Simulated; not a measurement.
# CH5NSSi: molecular dynamics, part 2 of 2

The plan is to follow the molecule's vibrations and see whether its bonds hold. The start is relaxed first. Runs: 40 steps of 3 fs under a Langevin thermostat at 50 K; 100 steps of 1 fs under a Langevin thermostat at 300 K; 100 steps of 1 fs at constant energy, with velocities drawn for 300 K. SMILES of the start: [SiH3]NC=S.

RKS B3LYP-D4/STO-3G. Earlier steps stand in the parts before.

## (9) Run 3

100 steps of 1 fs at constant energy, with velocities drawn for 300 K, starting from the last frame of an earlier run, with new velocities.

File input.yaml:

```yaml
crystal:
  periodic: [false, false, false]
  atoms:
    - { symbol: Si, position_ang: [-0.812115, 1.063977, 0.066575] }
    - { symbol: "N", position_ang: [0.643561, 0.10334, 0.247568] }
    - { symbol: C, position_ang: [0.656573, -1.277628, -0.063404] }
    - { symbol: S, position_ang: [-0.616774, -2.035838, -0.781519] }
    - { symbol: H, position_ang: [-0.9429, 1.348927, -1.361943] }
    - { symbol: H, position_ang: [-2.015777, 0.519715, 0.698952] }
    - { symbol: H, position_ang: [-0.372357, 2.318012, 0.616971] }
    - { symbol: H, position_ang: [1.537786, 0.492538, 0.748418] }
    - { symbol: H, position_ang: [1.651406, -1.721792, 0.162689] }
basis:
  gaussian: { orbitals: STO-3G }
hamiltonian:
  xc: b3lyp
  dispersion: d4
md:
  timestep: 1.0
  n_steps: 100
  ensemble: nve
  temperature: 300.0
  initial_velocities: maxwell_boltzmann
  seed: 942781
```

Command:

```bash
$ dft run input.yaml --threads 1 --pin off --max-ram 2048MiB --backend cpu --events-out ev --progress --plain --runs-dir out
```

The log of the run, cut to the lines that bear on the results:

```text
Warning: RAYON_NUM_THREADS=1 ignored (pool sized by the plan → 1); use --threads N
[...]
Functional definition: B3LYP
[...]
451 factors; integrals over basis functions are off by at most 9.8e-6 eV
[...]
mean field -21077.14471835 eV, -774.5707817974 hartree, gradient 3.3e-5 eV, S^2 0.000000; 0 other end points of the search recorded, 0 dependent functions left out
[...]
reference -21077.14489261 eV, -774.5707882015 hartree; 24, 24 occupied and 9, 9 virtual orbitals, 451 factors
md step     0: t =     0.00 fs  T =   300.0 K  F+E_penalty+E_count = -21077.49013364 eV  E_kin = 0.271446 eV  conserved = -21077.21868764 eV  (22 SCF iters)
[...]
md step    12: t =    12.00 fs  T =   253.0 K  F+E_penalty+E_count = -21077.44915176 eV  E_kin = 0.228949 eV  conserved = -21077.22020315 eV  (27 SCF iters, 3 dispersion substeps)
[...]
md step    24: t =    24.00 fs  T =   256.5 K  F+E_penalty+E_count = -21077.45503169 eV  E_kin = 0.232126 eV  conserved = -21077.22290576 eV  (28 SCF iters, 3 dispersion substeps)
[...]
md step    36: t =    36.00 fs  T =   225.4 K  F+E_penalty+E_count = -21077.42279207 eV  E_kin = 0.203933 eV  conserved = -21077.21885921 eV  (27 SCF iters, 3 dispersion substeps)
[...]
md step    48: t =    48.00 fs  T =   193.7 K  F+E_penalty+E_count = -21077.38911911 eV  E_kin = 0.175233 eV  conserved = -21077.21388564 eV  (28 SCF iters, 3 dispersion substeps)
md step    49: t =    49.00 fs  T =   248.0 K  F+E_penalty+E_count = -21077.44112203 eV  E_kin = 0.224395 eV  conserved = -21077.21672715 eV  (28 SCF iters, 3 dispersion substeps)
```

## (10) The log goes on: dynamics from the last frame of an earlier run

Output, continued, cut to the lines that bear on the results:

```text
md step    50: t =    50.00 fs  T =   344.7 K  F+E_penalty+E_count = -21077.53687339 eV  E_kin = 0.311883 eV  conserved = -21077.22499078 eV  (23 SCF iters, 3 dispersion substeps)
[...]
md step    62: t =    62.00 fs  T =   144.3 K  F+E_penalty+E_count = -21077.34659404 eV  E_kin = 0.130583 eV  conserved = -21077.21601072 eV  (28 SCF iters, 3 dispersion substeps)
[...]
md step    74: t =    74.00 fs  T =   314.1 K  F+E_penalty+E_count = -21077.50438958 eV  E_kin = 0.284207 eV  conserved = -21077.22018266 eV  (27 SCF iters, 3 dispersion substeps)
[...]
md step    86: t =    86.00 fs  T =   282.7 K  F+E_penalty+E_count = -21077.47976721 eV  E_kin = 0.255766 eV  conserved = -21077.22400132 eV  (28 SCF iters, 3 dispersion substeps)
[...]
Total energy: -21077.50095273 eV, -774.5838731696 hartree
Atom 0 at    -0.808863     1.138742     0.062933 Å, force     0.522681    -1.063724    -0.223050 eV/Å
Atom 1 at     0.608701     0.040581     0.348803 Å, force    -1.762479     0.923939    -1.023162 eV/Å
Atom 2 at     0.651836    -1.279220    -0.144568 Å, force     0.046258     0.569218     1.232708 eV/Å
Atom 3 at    -0.593707    -2.070882    -0.796435 Å, force    -0.190455    -0.272642    -0.434042 eV/Å
Atom 4 at    -1.386584     0.874735    -1.264608 Å, force     0.388217     0.296995     0.528353 eV/Å
Atom 5 at    -1.786428     0.772299     1.063373 Å, force    -0.126822     0.299641     0.021870 eV/Å
Atom 6 at    -0.331653     2.506016     0.213856 Å, force    -0.133532    -0.278487     0.006006 eV/Å
Atom 7 at     1.461364     0.403997     0.789075 Å, force     0.787150     0.224079     0.292203 eV/Å
Atom 8 at     1.618038    -1.677099     0.199668 Å, force     0.468981    -0.699020    -0.400886 eV/Å
Dipole moment:     0.217386     0.544038     0.205924 e Å
```

Wall time 3.1 min (1 thread of Arm Neoverse V1, shared host); peak memory 0.09 GiB.

## (11) The trajectory

The trajectory, every 6 steps (energies from step 0):

```
time (fs)  T (K)  potential energy change (meV/atom)  total energy change (meV/atom)
      0.0    300                                 0.0                            0.00
      6.0    344                                -5.1                           -0.71
     12.0    253                                 4.6                           -0.17
     18.0    164                                14.0                            0.32
     24.0    257                                 3.9                           -0.47
     30.0    244                                 5.6                           -0.11
     36.0    225                                 7.5                           -0.02
     42.0    199                                 9.9                           -0.34
     48.0    194                                11.2                            0.53
     54.0    322                                -2.2                            0.01
     60.0    179                                11.9                           -0.27
     66.0    268                                 3.5                            0.26
     72.0    311                                -1.1                            0.00
     78.0    268                                 3.2                           -0.01
     84.0    198                                10.7                            0.51
     90.0    282                                 1.4                           -0.34
     96.0    308                                -0.9                           -0.12
    100.0    306                                -1.2                           -0.57
```

time (fs), T (K) and a bar:
```
      0.0        300 ########################
      4.0        275 ####################
      9.0        243 ###############
     13.0        208 ##########
     17.0        150 
     22.0        179 #####
     26.0        227 ############
     30.0        244 ###############
     35.0        211 ##########
     39.0        182 #####
     43.0        176 ####
     48.0        194 #######
     52.0        327 ############################
     57.0        233 #############
     61.0        148 
     65.0        270 ###################
     70.0        339 ##############################
     74.0        314 ##########################
     78.0        268 ###################
     83.0        228 #############
     87.0        262 ##################
     91.0        289 ######################
     96.0        308 #########################
    100.0        306 #########################
```

## (12) Frames from the trajectory

Positions (Å) and forces (eV/Å):

```xyz
9
time_fs=12.0 T=253 dE=0.0410
Si   -0.810    1.080    0.046   -0.344   -1.231    0.327
N     0.688    0.079    0.252   -2.360    0.119   -1.123
C     0.627   -1.292   -0.086    2.796    0.369    0.604
S    -0.611   -2.019   -0.761   -1.549   -0.908   -0.857
H    -1.125    1.393   -1.354    0.412    0.003    0.515
H    -1.915    0.262    0.568    0.378    0.452   -0.197
H    -0.714    2.249    0.891    0.299    0.105   -0.232
H     1.477    0.376    0.809    1.373    0.579    0.859
H     1.644   -1.787    0.096   -1.006    0.511    0.103
9
time_fs=25.0 T=258 dE=0.0350
Si   -0.802    1.059    0.049   -0.797   -0.074   -0.521
N     0.666    0.100    0.244    1.670    0.718    0.851
C     0.700   -1.266   -0.096   -1.751   -1.271    0.103
S    -0.639   -2.024   -0.762    1.862    0.678    0.405
H    -0.991    1.531   -1.330    0.134   -0.271    0.497
H    -1.903    0.195    0.442    0.029    0.354   -0.028
H    -0.731    2.207    0.920    0.244    0.007    0.060
H     1.492    0.484    0.821   -1.038   -0.603   -0.868
H     1.608   -1.799    0.310   -0.350    0.463   -0.499
9
time_fs=38.0 T=233 dE=0.0568
Si   -0.810    1.037    0.054    0.589    1.320   -0.659
N     0.668    0.109    0.233   -1.089   -1.581   -0.243
C     0.623   -1.274   -0.078    0.824    1.817    0.205
S    -0.613   -2.013   -0.756   -1.379   -0.747   -0.622
H    -0.798    1.550   -1.317   -0.394   -0.202    0.347
H    -2.061    0.405    0.388    0.060   -0.161    0.148
H    -0.501    2.141    0.929   -0.407    0.221    0.086
H     1.528    0.472    0.664    0.486    0.253    0.358
H     1.589   -1.696    0.124    1.310   -0.922    0.380
9
time_fs=50.0 T=345 dE=-0.0467
Si   -0.807    1.067    0.050   -0.710    0.011   -0.303
N     0.649    0.064    0.246   -0.669    1.281    0.341
C     0.670   -1.277   -0.064   -1.034   -1.427   -1.309
S    -0.616   -2.018   -0.764    0.395    0.043    0.299
H    -1.015    1.472   -1.347    0.291   -0.065    0.517
H    -2.042    0.451    0.496    0.297   -0.250    0.004
H    -0.642    2.200    0.932    0.338    0.139   -0.242
H     1.515    0.479    0.611    0.723    0.319    0.391
H     1.647   -1.754    0.101    0.370   -0.051    0.300
9
time_fs=62.0 T=144 dE=0.1435
Si   -0.818    1.100    0.052    0.360   -0.662   -0.534
N     0.632    0.080    0.291    2.305   -0.436    0.027
C     0.697   -1.327   -0.122   -0.082    1.846    1.587
S    -0.618   -2.033   -0.769    0.362   -0.306   -0.263
H    -1.086    1.426   -1.363    0.044   -0.391    0.630
H    -1.849    0.263    0.652   -0.220    0.672   -0.130
H    -0.542    2.369    0.696   -0.100   -0.245    0.234
H     1.561    0.511    0.693   -1.810   -0.921   -0.835
H     1.657   -1.809    0.271   -0.858    0.442   -0.717
9
time_fs=75.0 T=305 dE=-0.0023
Si   -0.803    1.094    0.059   -0.021   -0.099   -0.138
N     0.647    0.065    0.295   -3.418    1.026   -0.761
C     0.615   -1.247   -0.100    1.859   -1.877   -0.291
S    -0.600   -2.054   -0.781   -0.792   -0.066   -0.207
H    -1.153    1.144   -1.369    0.299    0.168    0.586
H    -1.978    0.648    0.785    0.242   -0.250   -0.019
H    -0.448    2.371    0.643    0.087    0.013   -0.341
H     1.484    0.404    0.707    2.255    0.954    1.119
H     1.636   -1.703    0.062   -0.510    0.130    0.052
9
time_fs=88.0 T=230 dE=0.0661
Si   -0.789    1.091    0.077   -0.910    1.707   -1.486
N     0.591    0.116    0.310    3.287   -1.565    1.293
C     0.650   -1.255   -0.095   -2.103    0.242   -0.967
S    -0.609   -2.077   -0.800    1.021    0.945    0.792
H    -1.123    1.026   -1.347   -0.209   -0.089    0.490
H    -1.922    0.796    0.908   -0.165   -0.156    0.200
H    -0.294    2.438    0.301   -0.242   -0.146    0.268
H     1.486    0.495    0.810   -1.734   -0.728   -1.005
H     1.635   -1.694    0.012    1.055   -0.211    0.416
9
time_fs=100.0 T=306 dE=-0.0106
Si   -0.809    1.139    0.063    0.523   -1.064   -0.223
N     0.609    0.041    0.349   -1.762    0.924   -1.023
C     0.652   -1.279   -0.145    0.046    0.569    1.233
S    -0.594   -2.071   -0.796   -0.191   -0.273   -0.434
H    -1.387    0.875   -1.265    0.388    0.297    0.528
H    -1.786    0.772    1.063   -0.127    0.300    0.022
H    -0.332    2.506    0.214   -0.134   -0.279    0.006
H     1.461    0.404    0.789    0.787    0.224    0.292
H     1.618   -1.677    0.200    0.469   -0.699   -0.401
```

On run 3: The temperature starts at 300 K and averages 277 K in the second half, where it ranges from 144 to 373 K. The total energy strays from its start by at most 0.73 meV/atom, 2.8 % of the mean kinetic energy, fair for a step of 1 fs. The bonds all hold.

## (13) Outcome

What follows sums up all 2 parts.

| quantity | value |
| --- | --- |
| relaxation of the start | 5 moves, 0.280 eV lower |
| run 1: length | 40 steps of 3 fs |
| run 1: temperature, first and last step | 44 and 163926 K |
| run 1: temperature, second half | mean 175008 K, from 163926 to 184923 K |
| run 1: potential energy, second half | +2019 meV/atom from this run's first step |
| run 1: bonds formed or broken | 5 |
| run 2: length | 100 steps of 1 fs |
| run 2: temperature, first and last step | 267 and 191 K |
| run 2: temperature, second half | mean 174 K, from 88 to 253 K |
| run 2: potential energy, second half | +19 meV/atom from this run's first step |
| run 2: bonds formed or broken | 0 |
| run 3: length | 100 steps of 1 fs |
| run 3: temperature, first and last step | 300 and 306 K |
| run 3: temperature, second half | mean 277 K, from 144 to 373 K |
| run 3: potential energy, second half | +2 meV/atom from this run's first step |
| run 3: largest change of the total energy | 0.73 meV/atom |
| run 3: bonds formed or broken | 0 |

In words: Mean temperatures of the second halves: none that means anything (unstable run), 174 K, 277 K. Bonds changed in run 1 (an artefact of the unstable or too long step). 100 fs on 9 atoms is far too short and small for converged averages. The nuclei move classically, without zero-point motion, which matters most for hydrogen. In so small a basis the energies are only a sketch.
